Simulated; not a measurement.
**Monolayer OsSeS (1H type, a generated structure): what a tunnelling microscope would see**

The task: relax monolayer OsSeS (1H type, a generated structure) and compute the vacuum tail of its states by energy, as an STM tip samples it.

Program: an electronic-structure code. Level of theory: DFT PBE+D3(BJ), scalar-relativistic, plane waves, PAW. These are calculated values, not measurements.

## Step 1: The starting structure

Symmetry: P3m1, No. 156, trigonal system. Conventional cell: a = 3.317 Å, b = 3.317 Å, c = 21.114 Å, α = 90.00°, β = 90.00°, γ = 120.00°. Around Os (site symmetry 3m) lie 3 Se at 2.47 Å and 3 S at 2.47 Å. S (site symmetry 3m) has 3 Os at 2.47 Å as nearest neighbours. Around Se (site symmetry 3m) lie 3 Os at 2.47 Å.

As a file:

```xyz
3
Lattice="3.3167 0.0000 0.0000 -1.6584 2.8724 0.0000 0.0000 0.0000 21.1138" Properties=species:S:1:pos:R:3 pbc="T T T"
Os    0.0000    0.0000   10.5569
S     0.0000    1.9149   12.1138
Se    0.0000    1.9149    9.0000
```

Free-standing sheet.

## Step 2: Relaxing the sheet and its cell in the plane

input.yaml reads:

```yaml
crystal:
  lattice:
    - [3.31673264, 0.0, 0.0]
    - [-1.65836632, 2.87237472, 0.0]
    - [0.0, 0.0, 21.1138206975]
  atoms:
    - { symbol: Os, position: [0.0, 0.0, 0.5], spin: 1.0 }
    - { symbol: S, position: [0.33333333, 0.66666667, 0.5737389206] }
    - { symbol: Se, position: [0.33333333, 0.66666667, 0.4262610794] }
basis:
  ecutwfc: 420.0
  fft_grid_basis: typed
kpoints:
  mp_grid: { grid: [12, 12, 1] }
hamiltonian:
  xc: pbe
  dispersion: d3bj
  pseudopotentials: { kind: paw }
scf:
  occupations: { method: gaussian, width: 0.05 }
output:
  forces: true
  eigenvalues: true
  populations: true
  stress: true
efield:
  axis: 3
  dipole_correction: true
  ramp_width: 0.04
magnetization:
  spin_polarized: true
relax:
  adjacent_minimum: "off"
  f_tol: 0.02
  max_steps: 60
  cell: { fix: [c, alpha, beta], stress_tol: 0.05 }
```

Launch:

```console
> dft run input.yaml --threads 1 --pin off --max-ram 2211MiB --backend cpu --events-out ev --progress --plain --runs-dir out
```

Log (excerpt; [...] marks lines left out):

```text
Warning: RAYON_NUM_THREADS=1 ignored (pool sized by the plan → 1); use --threads N
[...]
Pseudopotentials: kind: paw
Pseudopotential: Os, paw, valence charge 16, recommended cutoff 420 eV (normal), Os.paw
Pseudopotential: S, paw, valence charge 6, recommended cutoff 420 eV (normal), S.paw
Pseudopotential: Se, paw, valence charge 16, recommended cutoff 420 eV (normal), Se.paw
Functional definition: PBE
[...]
Crystal: 3 atoms, lattice volume = 201.149 Å³
Basis set: ecut = 420 eV, 3995 PW (Γ), exchange–correlation on 48×48×288 points (8 copies of the dense FFT grid, shifted against one another)
Bands: 24, of which v1, the nominal top of the filled ones, is band 19 counted from 1 (18 counted from 0)
Symmetry: 6 space group operations
k-points: 19 of 144 (time reversal used)
[...]
Starting moments: Σ|m| = 1 μB on 1 of 3 sites
[...]
SCF iter   1: F=—  HF=-17755.777273 eV  |F-HF|=—  |Δ(HF+E_count)|=         —  Δρ=1.36e-2 (↑1.36e-2 ↓1.04e-2)  dr2=1.18e0  dr2_m=2.98e-2  M=1.114 μB ∫|m|=1.122 μB  β_m=1.00  ethr=3.07e-3  p=-0.000 e·Å  D=-2.78e-6 V/Å  ΔV_dip=0.00 eV  dr2_dipole=1.55e-1  V_vac-E_F(+/−)=4.85/4.85 eV  [...]
spin=Collinear: LDOS preconditioning applied to the charge; magnetization (m = ρ↑ − ρ↓) channel mixes plain (no charge-response kernel on spin).
[...]
at 5 of the mixer's solves, the last at iteration 19, it left a direction of its history that read negative out of its fit and stepped the other way along it
[...]
WARN: the starting moments were not kept: the SCF closed with an absolute magnetisation of 3.5e-6 μB, where they sum to 1 μB in size (1 site). That is at most 0.1 of that sum. Measured as dr2_m measures the in/out step, that magnetisation stands 1.5e-12 eV from none, at or under the [...]
E sigma→0 (E₀):  -17756.198469 eV
Entropy (-TS):   -0.002708 eV (-0.903 meV/atom)
Fermi energy:    0.334730 eV
Dipole field:    D = -0.015379 V/Å  (p = -0.017590 e·Å, saw-weighted, corrected)
Work function:   Φ+ = 4.6152 eV   Φ− = 4.2904 eV
Levels:          The Fermi level and band energies are counted from a zero that moves with the ramp; work functions are not
[...]
--- Forces (eV/Å), atoms counted from 1 ---
  atom   1  Os    -0.00000000     0.00000000    -0.00964976
  atom   2  S      0.00000000     0.00000000    -0.00180027
  atom   3  Se    -0.00000000    -0.00000000     0.01144916
[...]
--- Stress (GPa, compression-positive) ---
       -0.001537      -0.000000       0.000000
       -0.000000      -0.001537      -0.000000
        0.000000      -0.000000      -0.020043
  P = ⅓ Tr σ = -0.0077 GPa (-0.077 kbar)
--- Band table (eV; the first three rows and the last of 38) ---
[... band rows left out ...]
[...]
--- Relaxed structure (10 steps of the walk, 7 accepted, 1 SCFs on fresh bases) ---
  F+E_penalty+E_count = -17756.19982314 eV   max|allowed force component| = 1.145e-2 eV/Å   (the final SCF, on the basis selected at the relaxed cell)
  cell:  # Å, volume = 206.9623 Å³
    - [3.364316993355611, 5.814471079954545e-34, 1.4053675741520991e-80]
    - [-1.6821584966778056, 2.9135839826296417, 2.168303746066332e-81]
    - [8.946358424102871e-80, 6.759026595852568e-80, 21.1138206975]
  atoms:
    - { symbol: Os, position: [-3.429553166647554e-17, -2.4671622953265837e-17, 0.5057557074544956] }
    - { symbol: S, position: [0.33333333333333337, 0.6666666666666666, 0.5675539461189035] }
    - { symbol: Se, position: [0.33333333333333337, 0.6666666666666666, 0.42669034642660114] }
--- Löwdin populations: 3 sites ---
  site symbol       q [e]    m [muB]
     0     Os     15.5396    -0.4569
     1      S      6.0629    -0.0170
     2     Se     16.1359    -0.2095
  spilling = 0.006885 (of n_electrons = 38.000000)
```

Run time: 12 min. Hardware: 1 thread of Arm Neoverse N1, shared host; peak memory 0.52 GiB.

The steps of the relaxation:

```
step  E - E(step 1) (eV/cell)  largest force component (eV/Å)
   1                   0.0000                          1.4455
   2                  -0.2261                          0.7026
   3                  -0.2460                          0.0597
   4                  -0.2554                          0.4297
   5                  -0.2289                          0.3002
   6                  -0.2504                          0.3829
   7                  -0.2648                          0.1627
   8                  -0.2597                          0.2553
   9                  -0.2664                          0.0692
  10                  -0.2667                          0.0114
  11                  -0.2670                          0.0114
```

Step 1 is the start. Step 11 repeats the geometry before it on a plane-wave basis chosen anew for that cell, so its energy need not be comparable with the rows above. Steps 5, 6, 8 were tried and not accepted.

|  | before | after | change |
| --- | --- | --- | --- |
| a (Å) | 3.317 | 3.364 | +1.4 % |
| b (Å) | 3.317 | 3.364 | +1.4 % |
| γ (°) | 120.00 | 120.00 | -0.0 % |
| thickness between outer atoms (Å) | 3.114 | 2.974 | -4.5 % |

The cell repeats along c, and a dipole correction in the vacuum removes the field between the copies.

From the log: work function 4.62 eV (top face), 4.29 eV (bottom face); dipole along +c -0.018 e·Å per cell.

## Step 3: The cell for the images

Clean surface before relaxation. Layers, bottom to top:

```csv
plane,atoms per cell,height over the lowest (Å)
1,Se,0.00
2,Os,1.67
3,S,2.97
```

## Step 4: Relaxing the atoms

input.yaml reads:

```yaml
crystal:
  lattice:
    - [3.3643169934, 0.0, 0.0]
    - [-1.6821584967, 2.9135839826, 0.0]
    - [0.0, 0.0, 20.9741687867]
  atoms:
    - { symbol: Os, position: [0.0, 0.0, 0.5086910459], spin: -0.4 }
    - { symbol: S, position: [0.3333333333, 0.6666666667, 0.5709007546] }
    - { symbol: Se, position: [0.3333333333, 0.6666666667, 0.4290992454], spin: -0.12 }
basis:
  ecutwfc: 420.0
  fft_grid_basis: typed
kpoints:
  mp_grid: { grid: [9, 9, 1] }
hamiltonian:
  xc: pbe
  dispersion: d3bj
  pseudopotentials: { kind: paw }
scf:
  occupations: { method: gaussian, width: 0.05 }
output:
  forces: true
  eigenvalues: true
  populations: true
efield:
  axis: 3
  dipole_correction: true
  ramp_width: 0.04
magnetization:
  spin_polarized: true
relax:
  adjacent_minimum: "off"
  f_tol: 0.04
  max_steps: 40
```

Launch:

```console
> dft run input.yaml --threads 1 --pin off --max-ram 2211MiB --backend cpu --events-out ev --progress --plain --runs-dir out
```

Log:

```text
Warning: RAYON_NUM_THREADS=1 ignored (pool sized by the plan → 1); use --threads N
Engine: dft, aarch64-unknown-linux-gnu
[... 5 set-up lines as earlier in the session ...]
  parameter kappa = 0.804
  parameter beta = 0.06672455060314922
  exchange = pbe_x(kappa = kappa, mu = beta*pi^2/3)
  correlation = pbe_c(beta = beta)
Crystal: 3 atoms, lattice volume = 205.593 Å³
Basis set: ecut = 420 eV, 4031 PW (Γ), exchange–correlation on 48×48×288 points (8 copies of the dense FFT grid, shifted against one another)
Bands: 24, of which v1, the nominal top of the filled ones, is band 19 counted from 1 (18 counted from 0)
[... 1 set-up line as earlier in the session ...]
k-points: 12 of 81 (time reversal used)
Non-local potential: Os, projectors of the file, l = 0: 3, l = 1: 2, l = 2: 2, l = 3: 1
Non-local potential: S, projectors of the file, l = 0: 2, l = 1: 2, l = 2: 2
Non-local potential: Se, projectors of the file, l = 0: 2, l = 1: 2, l = 2: 3, l = 3: 1
PAW form: soft (Blöchl's): semilocal exchange-correlation on the pseudo side does not see the compensation charge
PAW one-centre angular grid: Os, 590 points (default); XC on 64 Gauss nodes
PAW one-centre angular grid: S, 110 points (default); XC on 64 Gauss nodes
PAW one-centre angular grid: Se, 590 points (default); XC on 64 Gauss nodes
Initial density: superposition of atomic densities (neutral atoms: chi_scale 0, normalization atom)
Starting moments: Σ|m| = 0.52 μB on 2 of 3 sites
Initial wavefunctions: pseudopotential atomic-orbital guess
Functional: x = pbe(κ = 0.804, μ = 0.2195149727645171), c = pbe(β = 0.06672455060314922)
SCF iter   1: F=—  HF=-17755.793601 eV  |F-HF|=—  |Δ(HF+E_count)|=         —  Δρ=1.22e-2 (↑1.12e-2 ↓1.22e-2)  dr2=1.47e0  dr2_m=7.85e-3  M=-0.583 μB ∫|m|=0.588 μB  β_m=1.00  ethr=3.10e-3  p=-0.000 e·Å  D=-5.78e-7 V/Å  ΔV_dip=0.00 eV  dr2_dipole=1.82e-1  V_vac-E_F(+/−)=4.71/4.71 eV  ⟨swp⟩=9.5  Hψ=3258  notcnv=0
Mixer restart at iter 1: flushing history
efield: sawtooth ramp at fractional position 0.9800 (placed from the atoms, in the widest stretch of the axis that holds none; the zero of the levels goes with the place), width 0.0400; the density the first Hamiltonian is built on has a dipole p = -0.000 e·Å; the dipole correction subtracts the counter field D = -5.78e-7 V/Å, which shifts the + side's vacuum level by +0.00 eV against the − side's; the planar-averaged density in the ramp window peaks in size at 6.4e-6 e/Å³
preconditioner: auto → LDOS  [metal: Δε(μ)=0.007 eV  Ē_g=9.132 eV  σ=0.050 eV  W_gap=0.08  n_scr=12 (ndim 8)  ℏωp=11.6 eV  f_vac=0.684  D(μ)=6.15/eV (n_scr^D=44)]
spin=Collinear: LDOS preconditioning applied to the charge; magnetization (m = ρ↑ − ρ↓) channel mixes plain (no charge-response kernel on spin).
SCF iter   2: F=—  HF=-17756.032973 eV  |F-HF|=—  |Δ(HF+E_count)|=   2.39e-1  Δρ=8.39e-3 (↑8.39e-3 ↓8.38e-3)  dr2=9.77e-1  dr2_m=1.19e-3  M=-0.661 μB ∫|m|=0.668 μB  β_m=0.54  ethr=3.10e-3  p=0.008 e·Å  D=6.75e-3 V/Å  ΔV_dip=-0.14 eV  dr2_dipole=1.56e-1  V_vac-E_F(+/−)=4.51/4.66 eV  ⟨swp⟩=1.9  Hψ=827  notcnv=0  defer=13
density mixer auto → msr1: a metal under ldos (density of states about μ 1.36 of a free-electron gas's, 12 screened modes)
SCF iter   3: F=—  HF=-17756.209324 eV  |F-HF|=—  |Δ(HF+E_count)|=   1.76e-1  Δρ=2.83e-3 (↑2.83e-3 ↓2.59e-3)  dr2=2.26e-1  dr2_m=4.05e-3  M=-0.767 μB ∫|m|=0.782 μB  β_m=0.77  ethr=2.57e-3  p=0.010 e·Å  D=8.83e-3 V/Å  ΔV_dip=-0.19 eV  dr2_dipole=4.90e-2  V_vac-E_F(+/−)=4.40/4.58 eV  ⟨swp⟩=2.7  Hψ=808  notcnv=0  defer=16
SCF iter   4: F=—  HF=-17756.198621 eV  |F-HF|=—  |Δ(HF+E_count)|=         —  Δρ=8.64e-4 (↑5.22e-4 ↓8.64e-4)  dr2=7.21e-3  dr2_m=2.07e-4  M=-0.772 μB ∫|m|=0.790 μB  β_m=0.77  ethr=5.96e-4  p=-0.008 e·Å  D=-6.86e-3 V/Å  ΔV_dip=0.14 eV  dr2_dipole=1.44e-3  V_vac-E_F(+/−)=4.67/4.53 eV  ⟨swp⟩=3.0  Hψ=918  notcnv=0  defer=17
SCF iter   5: F=—  HF=-17756.199529 eV  |F-HF|=—  |Δ(HF+E_count)|=   9.08e-4  Δρ=3.93e-4 (↑2.69e-4 ↓3.93e-4)  dr2=1.96e-3  dr2_m=3.96e-5  M=-0.775 μB ∫|m|=0.792 μB  β_m=0.88  ethr=1.90e-5  p=-0.012 e·Å  D=-1.04e-2 V/Å  ΔV_dip=0.22 eV  dr2_dipole=1.83e-4  V_vac-E_F(+/−)=4.69/4.47 eV  ⟨swp⟩=2.1  Hψ=872  notcnv=0  defer=19
SCF iter   6: F=—  HF=-17756.199391 eV  |F-HF|=—  |Δ(HF+E_count)|=   1.38e-4  Δρ=1.53e-4 (↑1.46e-4 ↓1.53e-4)  dr2=4.07e-4  dr2_m=5.61e-6  M=-0.780 μB ∫|m|=0.798 μB  β_m=0.78  ethr=5.16e-6  p=-0.015 e·Å  D=-1.32e-2 V/Å  ΔV_dip=0.28 eV  dr2_dipole=6.17e-5  V_vac-E_F(+/−)=4.67/4.40 eV  ⟨swp⟩=2.0  Hψ=813  notcnv=0  defer=19
SCF iter   7: F=—  HF=-17756.199353 eV  |F-HF|=—  |Δ(HF+E_count)|=   3.85e-5  Δρ=4.52e-5 (↑4.46e-5 ↓4.52e-5)  dr2=1.81e-5  dr2_m=7.55e-7  M=-0.780 μB ∫|m|=0.798 μB  β_m=0.85  ethr=1.07e-6  p=-0.016 e·Å  D=-1.40e-2 V/Å  ΔV_dip=0.29 eV  dr2_dipole=4.02e-6  V_vac-E_F(+/−)=4.68/4.38 eV  ⟨swp⟩=2.0  Hψ=849  notcnv=0  defer=19
SCF iter   8: F=-17756.199359 eV  HF=-17756.199360 eV  |F-HF|=1.60e-6  |Δ(HF+E_count)|=   7.81e-6  Δρ=1.67e-5 (↑1.67e-5 ↓1.52e-5)  dr2=3.13e-6  dr2_m=1.89e-8  M=-0.780 μB ∫|m|=0.798 μB  ethr=4.76e-8  p=-0.017 e·Å  D=-1.47e-2 V/Å  ΔV_dip=0.31 eV  dr2_dipole=8.91e-9  V_vac-E_F(+/−)=4.68/4.37 eV  ⟨swp⟩=8.7  Hψ=2841  notcnv=0
SCF 1 converged in 8 iterations: F = -17756.199359 eV  dr2 = 3.13e-6
relax step   1: F+E_penalty+E_count = -17756.19935874 eV  Δ(F+E_penalty+E_count) = +0.000e0 eV  max|allowed force component| = 1.395e-2 eV/Å  Δτ_max = 0.0000 Å  (8 SCF iters, dr2 threshold 4.00e-5 eV, accepted)
Initial density: handed on by an earlier stage of this run
Starting moments: Σ|m| = 0.52 μB on 2 of 3 sites; this step starts from the density that it was given
Initial wavefunctions: those handed on with the density
iter 1 solved again at ethr=1.04e-8 eV; its pass at ethr=3.10e-3 eV (dr2=3.95e-6 eV) is discarded
SCF iter   1: F=—  HF=-17756.199361 eV  |F-HF|=—  |Δ(HF+E_count)|=         —  Δρ=1.95e-5 (↑1.95e-5 ↓1.52e-5)  dr2=3.95e-6  dr2_m=4.53e-8  M=-0.779 μB ∫|m|=0.798 μB  β_m=1.00  ethr=1.04e-8  p=-0.017 e·Å  D=-1.47e-2 V/Å  ΔV_dip=0.31 eV  dr2_dipole=2.05e-9  V_vac-E_F(+/−)=4.68/4.37 eV  ⟨swp⟩=1.0  Hψ=1728  notcnv=0
efield: sawtooth ramp at fractional position 0.9800 (handed on by an earlier solve), width 0.0400; the density the first Hamiltonian is built on has a dipole p = -0.017 e·Å; the dipole correction subtracts the counter field D = -1.47e-2 V/Å, which shifts the + side's vacuum level by +0.31 eV against the − side's; the planar-averaged density in the ramp window peaks in size at 6.5e-6 e/Å³
preconditioner: auto → LDOS  [metal: Δε(μ)=0.036 eV  Ē_g=8.928 eV  σ=0.050 eV  W_gap=0.36  n_scr=10 (ndim 8)  ℏωp=11.6 eV  f_vac=0.691  D(μ)=3.63/eV (n_scr^D=10)]
spin=Collinear: LDOS preconditioning applied to the charge; magnetization (m = ρ↑ − ρ↓) channel mixes plain (no charge-response kernel on spin).
SCF iter   2: F=—  HF=-17756.199360 eV  |F-HF|=—  |Δ(HF+E_count)|=   2.94e-7  Δρ=1.12e-5 (↑1.12e-5 ↓9.76e-6)  dr2=1.76e-6  dr2_m=4.03e-9  M=-0.779 μB ∫|m|=0.798 μB  β_m=0.50  ethr=1.04e-8  p=-0.017 e·Å  D=-1.47e-2 V/Å  ΔV_dip=0.31 eV  dr2_dipole=1.11e-8  V_vac-E_F(+/−)=4.68/4.37 eV  ⟨swp⟩=1.0  Hψ=576  notcnv=0
density mixer auto → msr1: a metal under ldos (density of states about μ 1.30 of a free-electron gas's, 12 screened modes)
SCF iter   3: F=—  HF=-17756.199360 eV  |F-HF|=—  |Δ(HF+E_count)|=   1.56e-7  Δρ=4.16e-6 (↑3.39e-6 ↓4.16e-6)  dr2=2.13e-7  dr2_m=1.74e-8  M=-0.779 μB ∫|m|=0.798 μB  β_m=0.75  ethr=4.64e-9  p=-0.017 e·Å  D=-1.47e-2 V/Å  ΔV_dip=0.31 eV  dr2_dipole=3.97e-8  V_vac-E_F(+/−)=4.68/4.37 eV  ⟨swp⟩=2.8  Hψ=974  notcnv=0
iter 4 did not close the SCF: its close was put off for a magnetic moment that had not settled (scf_convergence_deferred on its scf_iter line)
SCF iter   4: F=-17756.199360 eV  HF=-17756.199360 eV  |F-HF|=3.68e-9  |Δ(HF+E_count)|=   1.00e-7  Δρ=1.47e-6 (↑1.47e-6 ↓1.07e-6)  dr2=2.21e-8  dr2_m=1.82e-9  M=-0.780 μB ∫|m|=0.798 μB  β_m=0.79  ethr=2.63e-10  p=-0.017 e·Å  D=-1.48e-2 V/Å  ΔV_dip=0.31 eV  dr2_dipole=7.10e-9  V_vac-E_F(+/−)=4.68/4.37 eV  ⟨swp⟩=5.7  Hψ=2405  notcnv=0
SCF iter   5: F=-17756.199360 eV  HF=-17756.199360 eV  |F-HF|=1.90e-9  |Δ(HF+E_count)|=   9.28e-9  Δρ=6.35e-7 (↑6.35e-7 ↓3.71e-7)  dr2=7.35e-9  dr2_m=1.56e-10  M=-0.780 μB ∫|m|=0.798 μB  ethr=5.81e-11  p=-0.017 e·Å  D=-1.48e-2 V/Å  ΔV_dip=0.31 eV  dr2_dipole=1.19e-9  V_vac-E_F(+/−)=4.68/4.37 eV  ⟨swp⟩=3.0  Hψ=2084  notcnv=0
SCF 2 converged in 5 iterations: F = -17756.199360 eV  dr2 = 7.35e-9
relax step   2: F+E_penalty+E_count = -17756.19936042 eV  Δ(F+E_penalty+E_count) = -1.685e-6 eV  max|allowed force component| = 1.436e-2 eV/Å  Δτ_max = 0.0000 Å  (5 SCF iters, accepted)
SCF converged after 5 iterations
Magnetization: -0.7796 μB (18.6102 up, 19.3898 down)
Absolute magnetization: 0.7911 μB (∫|ρ↑−ρ↓|, with the PAW one-centre terms)
Spin contamination: 0.0018 ħ² per cell (⟨S²⟩ above its minimum at these occupations)
Per-site moments (μB) at R_I (Å): [(-0.4018928300871844, 0.9652298425514055), (-0.013368430115302324, 0.9652298425514055), (-0.12209088042831957, 1.0564896236220154)]
Free energy (F): -17756.199360 eV
Harris-Foulkes:  -17756.199360 eV  (|F-HF|=1.90e-9)
Internal energy: -17756.194821 eV  (E = F + TS)
E sigma→0 (E₀):  -17756.197091 eV
Entropy (-TS):   -0.004539 eV (-1.513 meV/atom)
Fermi energy:    0.298604 eV
Dipole field:    D = -0.014891 V/Å  (p = -0.016919 e·Å, saw-weighted, corrected)
Work function:   Φ+ = 4.6788 eV   Φ− = 4.3665 eV
Levels:          The Fermi level and band energies are counted from a zero that moves with the ramp; work functions are not
--- Per-component energies (eV) ---
  E_band       = -1046.560559
  E_kinetic    = 789.864526
  E_local      = -33634.098872  (includes V_loc(G=0)·N_el)
  E_nonlocal   = -567.918709
  E_hartree    = 16415.989709
  E_xc         = -467.276226
  E_vxc        = -468.633408  (∫ρ·V_xc dr)
  E_paw        = -11524.573889  (= ΣΔE_a)
  E_vpaw       = 2.428304  (= ΣTr[D̂ρ^β])
  E_aug_tail   = -0.000647  (compensation charges beyond the density's cutoff)
  E_efield     = 0.000126  (sawtooth field / dipole correction)
  E_vefield    = -0.177758  (∫n·V_field dr)
  E_ewald      = 11232.678888
  E_disp       = -0.859727  (pairwise vdW)
  E_smearing   = -0.004539  (= −TS)
  E_closure    = 0.000000  (closes the sum)
  Σ components = -17756.199360   (vs F -17756.199360, Δ=0.00e0)
--- Forces (eV/Å), atoms counted from 1 ---
  atom   1  Os     0.00000000    -0.00000000     0.01435984
  atom   2  S      0.00000000     0.00000000    -0.00014793
  atom   3  Se    -0.00000000     0.00000000    -0.01421297
  max |Σ_I F_I| component: 1.06e-6 eV/Å
--- Band table (eV; the first three rows and the last of 24) ---
  k-point 0 ↑: bands = ["-86.1622", "-48.4439", "-48.4439", "-48.4135", "-48.4135", "-48.4020", "-45.6709", "-45.5565", "-45.5565", "-15.5239", "-13.8057", "-6.7275", "-4.7625", "-4.7625", "-2.9915", "-2.9915", "-2.5645", "-0.6843", "1.4473", "1.4473", "2.0030", "2.0030", "3.5682", "4.4705"]
  k-point 1 ↑: bands = ["-86.1618", "-48.4439", "-48.4435", "-48.4137", "-48.4135", "-48.4018", "-45.6688", "-45.5675", "-45.5591", "-15.3654", "-13.7376", "-6.5549", "-5.0738", "-4.6710", "-3.4327", "-3.1226", "-2.3068", "-0.8580", "0.9853", "1.5503", "1.6955", "1.8838", "4.1366", "4.7929"]
  k-point 2 ↑: bands = ["-86.1610", "-48.4440", "-48.4425", "-48.4142", "-48.4138", "-48.4014", "-45.6636", "-45.5952", "-45.5657", "-14.9350", "-13.5538", "-6.2164", "-5.6127", "-4.5536", "-4.1696", "-3.2253", "-2.3816", "-1.3793", "0.5636", "1.0888", "1.5842", "2.2777", "4.8962", "5.4259"]
  k-point 11 ↓: bands = ["-86.4070", "-48.4710", "-48.4698", "-48.4378", "-48.4373", "-48.4210", "-45.9734", "-45.9599", "-45.9009", "-13.7628", "-13.0925", "-6.5639", "-6.3118", "-5.2512", "-4.9743", "-4.0405", "-2.9918", "-2.0892", "-1.2244", "1.1972", "1.6081", "2.6571", "5.1931", "5.3576"]
--- Relaxed structure (2 steps of the walk, 2 accepted, 0 SCFs on fresh bases) ---
  F+E_penalty+E_count = -17756.19936042 eV   max|allowed force component| = 1.436e-2 eV/Å
  atoms:
    - { symbol: Os, position: [0.0, -3.700743415524894e-17, 0.5086910459] }
    - { symbol: S, position: [0.3333333333333333, 0.6666666666666666, 0.5709007546] }
    - { symbol: Se, position: [0.3333333333333333, 0.6666666666666666, 0.4290992454] }
--- Löwdin populations: 3 sites ---
  site symbol       q [e]    m [muB]
     0     Os     15.5383    -0.5071
     1      S      6.0634    -0.0183
     2     Se     16.1362    -0.2380
  spilling = 0.006897 (of n_electrons = 38.000000)
```

Run time: 45 s. Hardware: 1 thread of Arm Neoverse N1, shared host; peak memory 0.47 GiB.

Relaxation path:

| step | E - E(step 1) (eV/cell) | largest force component (eV/Å) |
| --- | --- | --- |
| 1 | 0.0000 | 0.0140 |
| 2 | 0.0000 | 0.0144 |

Step 1 is the start.

From the log: work function 4.68 eV (top face), 4.37 eV (bottom face); dipole along +c -0.017 e·Å per cell.

(Part 1 of 2 ends here.)
